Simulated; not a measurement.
# VRu: the cost of one run

Method: DFT PBE, scalar-relativistic, plane waves, PAW.

### 1 Starting point

The structure is cubic, space group Pm-3m (No. 221). Conventional cell: a = 3.174 Å, b = 3.174 Å, c = 3.174 Å, α = 90.00°, β = 90.00°, γ = 90.00°. Around Ta (site symmetry m-3m) lie 8 Ru at 2.75 Å. Ru (site symmetry m-3m) is surrounded by 8 Ta at 2.75 Å.

As a file:

```xyz
2
Lattice="3.1737 0.0000 0.0000 0.0000 3.1737 0.0000 0.0000 0.0000 3.1737" Properties=species:S:1:pos:R:3 pbc="T T T"
Ta    1.5868    1.5868    1.5868
Ru    0.0000    0.0000    0.0000
```

It is the result of an earlier relaxation at this level (volume 15.98 Å³/atom; gap on the mesh: none (metal)).

### 2 Ta → V: the starting cell

The start of VRu: fractional positions of relaxed TaRu, cell scaled by 0.963 to suit the new radii. Atoms that may carry a moment start with parallel spins.

### 3 A first look at the start (VRu)

input.yaml reads:

```yaml
crystal:
  lattice:
    - [3.055179641, 0.0, 0.0]
    - [0.0, 3.055179641, 0.0]
    - [0.0, 0.0, 3.055179641]
  atoms:
    - { symbol: V, position: [0.5, 0.5, 0.5], spin: 2.0 }
    - { symbol: Ru, position: [0.0, 0.0, 0.0] }
basis:
  ecutwfc: 420
kpoints:
  mp_grid: { grid: [6, 6, 6] }
hamiltonian:
  xc: pbe
scf:
  occupations: { method: gaussian, width: 0.1 }
  lower_state_search: "off"
output:
  forces: true
  stress: true
  eigenvalues: true
  populations: true
magnetization:
  spin_polarized: true
```

Run with:

```console
$ dft run input.yaml --threads 1 --pin off --max-ram 1331MiB --backend cpu --events-out ev --progress --plain --runs-dir out
```

**Question.** How long does this run take on 1 thread of an Arm CPU, shared host, and how much memory does it need?

About 3.5 s, with a peak of 0.35 GiB.
